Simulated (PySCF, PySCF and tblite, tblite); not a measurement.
# C₇H₁₄: conformers and averaged spectra

Which conformers does C₇H₁₄ (`CC1CCCCC1`) populate, and what do their averaged NMR parameters look like?

Programs: PySCF 2.14.0 with density-fitted response routines of our own, and tblite 0.8.0. All values are computed, except where a source is named. Atoms count from 0 throughout.

### 1 The starting structure

21 atoms, charge 0, multiplicity 1; geometry from: MMFF94s geometry.

Bonds of the start (Å): C0–C1 1.51, C0–H7 1.09, C0–H8 1.10, C0–H9 1.10, C1–C2 1.55, C1–C6 1.53, C1–H10 1.10, C2–C3 1.52, C2–H11 1.10, C2–H12 1.10, C3–C4 1.51, C3–H13 1.10, C3–H14 1.09, C4–C5 1.53, C4–H15 1.10, C4–H16 1.10, C5–C6 1.52, C5–H17 1.09, C5–H18 1.11, C6–H19 1.09, C6–H20 1.10.

### 2 GFN2-xTB relaxation, conformer 1

Job settings and geometry (Å):

```
{"job": {"xc": "GFN2-xTB", "basis": "xTB", "kind": "relax"}, "charge": 0, "multiplicity": 1}
C     -2.416800    -0.170500    -0.050000
C     -0.969600     0.045900     0.336000
C     -0.165600    -1.271300     0.216800
C      1.300600    -1.064700     0.543400
C      1.927400     0.036400    -0.277900
C      1.143500     1.342600    -0.163900
C     -0.327200     1.154800    -0.504700
H     -2.508600    -0.477300    -1.090200
H     -2.885400    -0.939800     0.577800
H     -3.001800     0.756500     0.080800
H     -0.944500     0.351900     1.396800
H     -0.265300    -1.657500    -0.808400
H     -0.605000    -2.028400     0.887600
H      1.406100    -0.828600     1.614000
H      1.841100    -2.001000     0.389000
H      2.963200     0.198000     0.042300
H      1.959000    -0.267400    -1.334200
H      1.583200     2.092100    -0.825900
H      1.239600     1.730800     0.868000
H     -0.418600     0.911300    -1.561100
H     -0.864200     2.103000    -0.336600
```

Run with:

```sh
$ OMP_NUM_THREADS=1 python ens_run.py task.json out
```

This one command runs the whole study; its stages follow in the order run.

What it wrote:

```text
step      E/eV     max force
  0    -602.77997    0.774
  1    -602.80727    0.189
  2    -602.80978    0.115
  3    -602.81288    0.096
  4    -602.81439    0.095
  5    -602.81660    0.101
  6    -602.81806    0.097
  7    -602.81952    0.105
  8    -602.82070    0.090
  9    -602.82186    0.091
 10    -602.82301    0.093
 11    -602.82424    0.095
 12    -602.82541    0.077
 13    -602.82630    0.067
 14    -602.82679    0.040
 15    -602.82679    0.040
 16    -602.82693    0.037
 17    -602.82723    0.030
 18    -602.82733    0.031
 19    -602.82761    0.032
 20    -602.82776    0.026
 21    -602.82791    0.027
 22    -602.82803    0.023
 23    -602.82815    0.021
 24    -602.82822    0.014
 25    -602.82827    0.015
 26    -602.82831    0.012
 27    -602.82835    0.013
 28    -602.82839    0.013
 29    -602.82843    0.014
 30    -602.82847    0.014
 31    -602.82851    0.013
 32    -602.82854    0.012
 33    -602.82857    0.009
 34    -602.82858    0.007
 35    -602.82859    0.006
 36    -602.82860    0.008
 37    -602.82861    0.007
 38    -602.82861    0.005
 39    -602.82862    0.005
 40    -602.82862    0.004
```

Gain 0.049 eV; displacement 0.05 Å root mean square.

GFN2-xTB relaxation, conformer 2:

Job settings and geometry (Å):

```
{"job": {"xc": "GFN2-xTB", "basis": "xTB", "kind": "relax"}, "charge": 0, "multiplicity": 1}
C      1.940500     0.442600     0.553800
C      1.031700    -0.631700    -0.065700
C     -0.035200    -1.104600     0.934400
C     -1.158400    -0.065900     1.119200
C     -1.769100     0.355900    -0.194700
C     -0.712800     0.855900    -1.181700
C      0.406300    -0.167700    -1.380300
H      2.732000     0.731900    -0.141000
H      1.381200     1.348600     0.812900
H      2.407000     0.075800     1.472400
H      1.679800    -1.497800    -0.278200
H      0.402100    -1.348900     1.902000
H     -0.494700    -2.028900     0.562100
H     -1.935000    -0.500800     1.764300
H     -0.770100     0.813500     1.656800
H     -2.304600    -0.489500    -0.636000
H     -2.509200     1.148300    -0.026300
H     -0.286900     1.794200    -0.813300
H     -1.176900     1.080100    -2.139200
H      1.179300     0.244300    -2.033900
H     -0.016100    -1.038300    -1.888400
```

What it wrote:

```text
step      E/eV     max force
  0    -602.72174    0.822
  1    -602.74140    0.219
  2    -602.74469    0.160
  3    -602.74872    0.130
  4    -602.75078    0.144
  5    -602.75305    0.087
  6    -602.75400    0.055
  7    -602.75472    0.055
  8    -602.75541    0.068
  9    -602.75632    0.079
 10    -602.75734    0.077
 11    -602.75848    0.098
 12    -602.75965    0.097
 13    -602.76076    0.090
 14    -602.76162    0.082
 15    -602.76219    0.041
 16    -602.76254    0.034
 17    -602.76254    0.034
 18    -602.76266    0.028
 19    -602.76283    0.019
 20    -602.76287    0.015
 21    -602.76292    0.013
 22    -602.76294    0.011
 23    -602.76296    0.009
 24    -602.76297    0.007
 25    -602.76298    0.007
 26    -602.76299    0.007
 27    -602.76300    0.007
 28    -602.76301    0.006
 29    -602.76301    0.005
 30    -602.76302    0.005
 31    -602.76302    0.005
 32    -602.76303    0.005
 33    -602.76303    0.004
```

The energy fell by 0.041 eV, and the atoms moved 0.04 Å (root mean square).

### 3 DFT optimisation, start 1: PBE0-D3(BJ)/def2-SVP

Job settings and geometry (Å):

```
{"job": {"kind": "geom", "xc": "PBE0", "basis": "def2-SVP", "d3": "d3bj", "grid": 1, "maxiter": 40}, "charge": 0, "multiplicity": 1}
C     -2.422093    -0.162805    -0.032689
C     -0.958461     0.042550     0.347234
C     -0.168634    -1.258113     0.195074
C      1.297257    -1.056159     0.566882
C      1.921334     0.035408    -0.296499
C      1.145064     1.339043    -0.140738
C     -0.320642     1.135052    -0.512110
H     -2.504181    -0.473466    -1.072411
H     -2.876271    -0.930115     0.590490
H     -2.984299     0.759805     0.093892
H     -0.910313     0.355618     1.396802
H     -0.235620    -1.598930    -0.841083
H     -0.607724    -2.031773     0.829237
H      1.368178    -0.768918     1.618875
H      1.845180    -1.992345     0.438771
H      2.965081     0.185799    -0.012322
H      1.900622    -0.275180    -1.343869
H      1.584011     2.113221    -0.774014
H      1.212309     1.677502     0.896102
H     -0.390866     0.849457    -1.564637
H     -0.868850     2.071291    -0.383457
```

What it wrote:

```text
step      E/eV     max force
  0     -7474.34401   0.9075
  1     -7474.39973   0.1869
  2     -7474.40115   0.0079
```

Run time: 30 s. Hardware: 1 thread of Arm Neoverse V2, shared host; peak memory 0.71 GiB.

Gain 0.057 eV; displacement 0.03 Å root mean square.

### 4 DFT optimisation, start 2: PBE0-D3(BJ)/def2-SVP

Job settings and geometry (Å):

```
{"job": {"kind": "geom", "xc": "PBE0", "basis": "def2-SVP", "d3": "d3bj", "grid": 1, "maxiter": 40}, "charge": 0, "multiplicity": 1}
C      1.918939     0.454081     0.556494
C      1.034353    -0.631681    -0.053609
C     -0.053044    -1.102633     0.918289
C     -1.141572    -0.053542     1.127868
C     -1.766073     0.342569    -0.205924
C     -0.696648     0.867244    -1.158255
C      0.392842    -0.180286    -1.370182
H      2.703915     0.735659    -0.142466
H      1.348873     1.344676     0.803122
H      2.388270     0.087753     1.467276
H      1.681388    -1.490447    -0.273814
H      0.401203    -1.361829     1.877443
H     -0.513481    -2.008189     0.514557
H     -1.909679    -0.455953     1.792556
H     -0.719831     0.829784     1.610378
H     -2.249120    -0.530751    -0.651284
H     -2.532762     1.104544    -0.048142
H     -0.260867     1.780502    -0.749797
H     -1.148492     1.120622    -2.120128
H      1.163193     0.216458    -2.035477
H     -0.050328    -1.051637    -1.859377
```

What it wrote:

```text
step      E/eV     max force
  0     -7474.27807   0.6860
  1     -7474.32550   0.1526
  2     -7474.32611   0.0081
```

Run time: 31 s. Hardware: 1 thread of Arm Neoverse V2, shared host; peak memory 0.72 GiB.

Gain 0.048 eV; displacement 0.02 Å root mean square.

### 5 Shieldings, conformer 1: PBE0/pcSseg-1

Job settings and geometry (Å):

```
{"job": {"xc": "PBE0", "basis": "pcSseg-1", "kind": "nmr", "pop": true}, "charge": 0, "multiplicity": 1}
C     -2.431672    -0.162947    -0.031406
C     -0.968659     0.037373     0.333331
C     -0.167459    -1.259195     0.206771
C      1.304044    -1.066274     0.556221
C      1.935483     0.041210    -0.280364
C      1.150689     1.342532    -0.155090
C     -0.320388     1.142275    -0.502133
H     -2.533389    -0.480674    -1.082775
H     -2.901421    -0.936626     0.596275
H     -3.008455     0.767341     0.091736
H     -0.918416     0.353585     1.393844
H     -0.251390    -1.624772    -0.834318
H     -0.615223    -2.040432     0.844108
H      1.390068    -0.804639     1.626634
H      1.855539    -2.011568     0.424304
H      2.986841     0.194904     0.013151
H      1.951316    -0.270850    -1.340752
H      1.592269     2.122383    -0.796945
H      1.229942     1.714437     0.882737
H     -0.410632     0.873381    -1.571760
H     -0.878005     2.085499    -0.374039
```

What it wrote:

```text
coarse grid: 16288 points
cycle   1  E = -274.7181361172  dE =  5.922e-01  |g| = 4.352e-01  |ddm| = 3.848e+00
cycle   2  E = -274.6982661882  dE =  1.987e-02  |g| = 5.307e-01  |ddm| = 8.993e-01
cycle   3  E = -274.7723313871  dE = -7.407e-02  |g| = 4.517e-02  |ddm| = 5.184e-01
cycle   4  E = -274.7726973553  dE = -3.660e-04  |g| = 1.896e-02  |ddm| = 5.872e-02
cycle   5  E = -274.7727760910  dE = -7.874e-05  |g| = 5.001e-03  |ddm| = 1.797e-02
cycle   6  E = -274.7727820061  dE = -5.915e-06  |g| = 4.102e-04  |ddm| = 4.272e-03
final grid: 153664 points
cycle   7  E = -274.8169392503  dE = -4.883e-05  |g| = 8.708e-03  |ddm| = 3.514e-02
cycle   8  E = -274.8169287944  dE =  1.046e-05  |g| = 1.088e-02  |ddm| = 1.755e-02
cycle   9  E = -274.8169593701  dE = -3.058e-05  |g| = 6.662e-04  |ddm| = 9.925e-03
cycle  10  E = -274.8169594619  dE = -9.180e-08  |g| = 2.057e-04  |ddm| = 8.258e-04
cycle  11  E = -274.8169594716  dE = -9.626e-09  |g| = 4.160e-05  |ddm| = 1.673e-04
cycle  12  E = -274.8169594720  dE = -4.093e-10  |g| = 6.358e-06  |ddm| = 4.785e-05
converged SCF energy = -274.8169594720

GIAO shielding tensors (ppm)
atom      isotropic    diamagn.    paramagn.     s11        s22        s33       span
  0 C      159.554     244.985     -85.431    141.884    149.884    186.894     45.010
  1 C      150.036     246.306     -96.269    144.242    146.233    159.634     15.392
  2 C      147.192     247.371    -100.179    137.362    144.673    159.542     22.181
  3 C      155.500     246.006     -90.506    152.100    156.191    158.209      6.109
  4 C      155.948     246.417     -90.468    151.456    156.549    159.840      8.384
  5 C      155.497     246.000     -90.503    152.094    156.178    158.218      6.124
  6 C      147.179     247.382    -100.203    137.383    144.605    159.547     22.164
  7 H       30.640      29.349       1.290     27.047     28.701     36.171      9.124
  8 H       30.237      28.667       1.570     25.914     27.730     37.067     11.153
  9 H       30.238      28.668       1.570     25.914     27.737     37.064     11.150
 10 H       30.265      32.543      -2.277     26.527     29.478     34.791      8.264
 11 H       30.560      31.706      -1.146     26.885     29.781     35.015      8.130
 12 H       29.771      31.164      -1.394     24.826     28.959     35.527     10.701
 13 H       30.090      30.434      -0.344     26.292     28.118     35.861      9.569
 14 H       29.661      29.193       0.468     24.654     27.566     36.763     12.109
 15 H       29.738      28.752       0.986     24.990     27.428     36.796     11.806
 16 H       30.230      30.108       0.121     26.715     27.942     36.032      9.318
 17 H       29.661      29.191       0.470     24.654     27.566     36.762     12.108
 18 H       30.089      30.431      -0.342     26.289     28.117     35.861      9.571
 19 H       30.560      31.709      -1.149     26.884     29.783     35.012      8.127
 20 H       29.772      31.167      -1.395     24.827     28.962     35.526     10.699
```

Run time: 27 s. Hardware: 1 thread of Arm Neoverse V2, shared host; peak memory 0.93 GiB.

Key values: HOMO -8.28 eV, LUMO 1.50 eV; dipole 0.09 D.

Orbitals, density, ELF and potential are computed afterwards from the orbital file.

Frontier orbitals at PBE0/pcSseg-1, with the share of their density that lies nearest to each atom:

| orbital | energy (eV) | lies on |
| --- | --- | --- |
| HOMO | -8.28 | C1 14 %; C2, C4, C6 about 9 % each; 4 H atoms about 9 % each |
| LUMO | 1.50 | 4 H atoms about 9 % each; 4 H atoms about 6 % each |

ELF in a plane through or near 11 of the atoms.

Ten even steps from '0' (0.00) to '9' (1.00):
```
0000000000000000000000000000
0000000000000000000000000000
0000000000000000000000000000
0000000157510026630000000000
0000000899970189993000000000
0000000899982389992001000000
0000000179757648850179830000
0000000036119683410599961000
0000488458757648633699951000
0004999942751166378226310000
0004999942751166378126310000
0001487558757648733699951000
0000000035338553410599961000
0000000179657648850179830000
0000001899981389993001000000
0000000799970189993000000000
0000000157510026630000000000
0000000000000000000000000000
0000000000000000000000000000
0000000000000000000000000000
```
The map spans 11.2 Å across and 9.5 Å up, centred on the molecule. Atoms in the plane (x, y in Å): C0 (2.4, 0.0), C2 (0.2, -1.3), C3 (-1.2, -1.3), C4 (-1.9, 0.0), C5 (-1.2, 1.3), C6 (0.2, 1.3), H12 (0.7, -2.2), H14 (-1.7, -2.2), H15 (-3.0, 0.0), H17 (-1.7, 2.2), H20 (0.7, 2.2).

On the surface of density 0.002 e/bohr³ the electrostatic potential runs from -0.10 to 0.43 V.

### 6 Single-point energy, conformer 1: PBE0/def2-TZVP

Changed since step 5:

```diff
@@ -1,2 +1,2 @@
-{"job": {"xc": "PBE0", "basis": "pcSseg-1", "kind": "nmr", "pop": true}, "charge": 0, "multiplicity": 1}
+{"job": {"xc": "PBE0", "basis": "def2-TZVP", "kind": "sp"}, "charge": 0, "multiplicity": 1}
 C     -2.431672    -0.162947    -0.031406
```

What it wrote:

```text
coarse grid: 16288 points
cycle   1  E = -274.9040884007  dE =  5.793e-01  |g| = 4.651e-01  |ddm| = 3.079e+00
cycle   2  E = -274.8758905971  dE =  2.820e-02  |g| = 5.817e-01  |ddm| = 9.761e-01
cycle   3  E = -274.9639316055  dE = -8.804e-02  |g| = 5.430e-02  |ddm| = 5.992e-01
cycle   4  E = -274.9644656085  dE = -5.340e-04  |g| = 2.553e-02  |ddm| = 6.172e-02
cycle   5  E = -274.9646104141  dE = -1.448e-04  |g| = 5.650e-03  |ddm| = 1.962e-02
cycle   6  E = -274.9646177914  dE = -7.377e-06  |g| = 5.767e-04  |ddm| = 4.526e-03
final grid: 153664 points
cycle   7  E = -274.9469499155  dE = -1.060e-04  |g| = 8.942e-03  |ddm| = 1.115e-01
cycle   8  E = -274.9469388658  dE =  1.105e-05  |g| = 1.105e-02  |ddm| = 1.942e-02
cycle   9  E = -274.9469700687  dE = -3.120e-05  |g| = 8.759e-04  |ddm| = 9.703e-03
cycle  10  E = -274.9469702310  dE = -1.623e-07  |g| = 2.958e-04  |ddm| = 1.080e-03
cycle  11  E = -274.9469702503  dE = -1.929e-08  |g| = 6.887e-05  |ddm| = 2.383e-04
cycle  12  E = -274.9469702514  dE = -1.108e-09  |g| = 9.444e-06  |ddm| = 7.330e-05
cycle  13  E = -274.9469702514  dE = -1.830e-11  |g| = 4.007e-06  |ddm| = 1.238e-05
converged SCF energy = -274.9469702514
```

Run time: 22 s. Hardware: 1 thread of Arm Neoverse V2, shared host; peak memory 1 GiB.

Key values: HOMO -8.20 eV, LUMO 1.18 eV; dipole 0.12 D.

### 7 Shieldings, conformer 2: PBE0/pcSseg-1

Job settings and geometry (Å):

```
{"job": {"xc": "PBE0", "basis": "pcSseg-1", "kind": "nmr", "pop": false}, "charge": 0, "multiplicity": 1}
C      1.928730     0.452450     0.558030
C      1.038625    -0.627518    -0.051047
C     -0.049342    -1.103676     0.920433
C     -1.151698    -0.068204     1.128385
C     -1.768067     0.359103    -0.200053
C     -0.703867     0.859193    -1.171741
C      0.396476    -0.180072    -1.370870
H      2.726289     0.747185    -0.142173
H      1.367561     1.363950     0.815868
H      2.409398     0.092556     1.481379
H      1.687582    -1.492712    -0.273582
H      0.404592    -1.381821     1.886543
H     -0.503721    -2.025742     0.515285
H     -1.927074    -0.473988     1.798605
H     -0.740921     0.818832     1.642153
H     -2.287292    -0.506854    -0.650312
H     -2.537737     1.131491    -0.038415
H     -0.268604     1.797486    -0.784913
H     -1.159920     1.114620    -2.142247
H      1.171112     0.205813    -2.054805
H     -0.041045    -1.065146    -1.866994
```

What it wrote:

```text
coarse grid: 16288 points
cycle   1  E = -274.7128696488  dE =  5.835e-01  |g| = 4.396e-01  |ddm| = 3.836e+00
cycle   2  E = -274.6886059614  dE =  2.426e-02  |g| = 5.518e-01  |ddm| = 9.094e-01
cycle   3  E = -274.7677140400  dE = -7.911e-02  |g| = 4.708e-02  |ddm| = 5.316e-01
cycle   4  E = -274.7681318419  dE = -4.178e-04  |g| = 1.581e-02  |ddm| = 5.841e-02
cycle   5  E = -274.7681824031  dE = -5.056e-05  |g| = 5.821e-03  |ddm| = 1.627e-02
cycle   6  E = -274.7681903722  dE = -7.969e-06  |g| = 4.990e-04  |ddm| = 4.905e-03
final grid: 153664 points
cycle   7  E = -274.8138772457  dE = -7.162e-05  |g| = 9.669e-03  |ddm| = 4.337e-02
cycle   8  E = -274.8138630023  dE =  1.424e-05  |g| = 1.232e-02  |ddm| = 1.939e-02
cycle   9  E = -274.8139018063  dE = -3.880e-05  |g| = 7.913e-04  |ddm| = 1.111e-02
cycle  10  E = -274.8139019358  dE = -1.295e-07  |g| = 2.012e-04  |ddm| = 1.013e-03
cycle  11  E = -274.8139019442  dE = -8.374e-09  |g| = 7.148e-05  |ddm| = 1.913e-04
cycle  12  E = -274.8139019454  dE = -1.203e-09  |g| = 8.435e-06  |ddm| = 6.986e-05
cycle  13  E = -274.8139019454  dE = -1.990e-11  |g| = 1.893e-06  |ddm| = 1.436e-05
converged SCF energy = -274.8139019454

GIAO shielding tensors (ppm)
atom      isotropic    diamagn.    paramagn.     s11        s22        s33       span
  0 C      165.763     246.958     -81.194    141.665    169.696    185.929     44.265
  1 C      154.980     245.089     -90.110    153.080    153.550    158.309      5.229
  2 C      150.321     246.363     -96.041    142.784    149.277    158.903     16.119
  3 C      161.734     246.223     -84.489    153.549    160.518    171.137     17.588
  4 C      155.030     246.113     -91.083    150.998    156.315    157.777      6.779
  5 C      161.733     246.215     -84.482    153.553    160.531    171.116     17.563
  6 C      150.333     246.360     -96.027    142.841    149.261    158.897     16.056
  7 H       30.480      29.357       1.122     26.076     27.918     37.446     11.370
  8 H       29.752      30.428      -0.676     25.595     30.006     33.656      8.061
  9 H       30.481      29.361       1.121     26.077     27.922     37.445     11.368
 10 H       29.641      31.372      -1.731     25.640     27.101     36.183     10.543
 11 H       29.916      30.640      -0.723     25.631     28.043     36.075     10.444
 12 H       29.843      30.947      -1.103     26.030     27.861     35.638      9.609
 13 H       29.995      29.225       0.770     24.933     27.685     37.366     12.434
 14 H       29.825      30.547      -0.722     26.262     28.602     34.612      8.350
 15 H       30.144      29.972       0.172     26.303     28.114     36.015      9.712
 16 H       29.705      28.941       0.764     25.020     27.417     36.679     11.660
 17 H       29.826      30.543      -0.718     26.264     28.600     34.614      8.350
 18 H       29.995      29.223       0.771     24.933     27.684     37.367     12.433
 19 H       29.915      30.634      -0.719     25.628     28.041     36.077     10.449
 20 H       29.844      30.946      -1.102     26.032     27.862     35.637      9.605
```

Run time: 21 s. Hardware: 1 thread of Arm Neoverse V2, shared host; peak memory 0.97 GiB.

Key values: HOMO -8.26 eV, LUMO 1.31 eV; dipole 0.04 D.

### 8 Single-point energy, conformer 2: PBE0/def2-TZVP

Changed since step 7:

```diff
@@ -1,2 +1,2 @@
-{"job": {"xc": "PBE0", "basis": "pcSseg-1", "kind": "nmr", "pop": false}, "charge": 0, "multiplicity": 1}
+{"job": {"xc": "PBE0", "basis": "def2-TZVP", "kind": "sp"}, "charge": 0, "multiplicity": 1}
 C      1.928730     0.452450     0.558030
```

What it wrote:

```text
coarse grid: 16288 points
cycle   1  E = -274.8973133198  dE =  5.712e-01  |g| = 4.696e-01  |ddm| = 3.097e+00
cycle   2  E = -274.8635617396  dE =  3.375e-02  |g| = 6.054e-01  |ddm| = 1.001e+00
cycle   3  E = -274.9578029720  dE = -9.424e-02  |g| = 5.666e-02  |ddm| = 6.174e-01
cycle   4  E = -274.9584282517  dE = -6.253e-04  |g| = 2.177e-02  |ddm| = 6.419e-02
cycle   5  E = -274.9585288747  dE = -1.006e-04  |g| = 6.532e-03  |ddm| = 1.866e-02
cycle   6  E = -274.9585386831  dE = -9.808e-06  |g| = 6.817e-04  |ddm| = 4.830e-03
final grid: 153664 points
cycle   7  E = -274.9435295677  dE = -1.437e-04  |g| = 9.748e-03  |ddm| = 1.953e-01
cycle   8  E = -274.9435169135  dE =  1.265e-05  |g| = 1.199e-02  |ddm| = 2.590e-02
cycle   9  E = -274.9435530962  dE = -3.618e-05  |g| = 1.158e-03  |ddm| = 1.055e-02
cycle  10  E = -274.9435533956  dE = -2.994e-07  |g| = 2.933e-04  |ddm| = 1.836e-03
cycle  11  E = -274.9435534131  dE = -1.742e-08  |g| = 1.106e-04  |ddm| = 3.707e-04
cycle  12  E = -274.9435534159  dE = -2.808e-09  |g| = 1.356e-05  |ddm| = 1.213e-04
cycle  13  E = -274.9435534159  dE = -4.729e-11  |g| = 3.644e-06  |ddm| = 2.663e-05
converged SCF energy = -274.9435534159
```

Wall time 23 s (1 thread of Arm Neoverse V2, shared host); peak memory 1.1 GiB.

Key values: HOMO -8.20 eV, LUMO 1.02 eV; dipole 0.07 D.

(Part 1 of 4 ends here.)
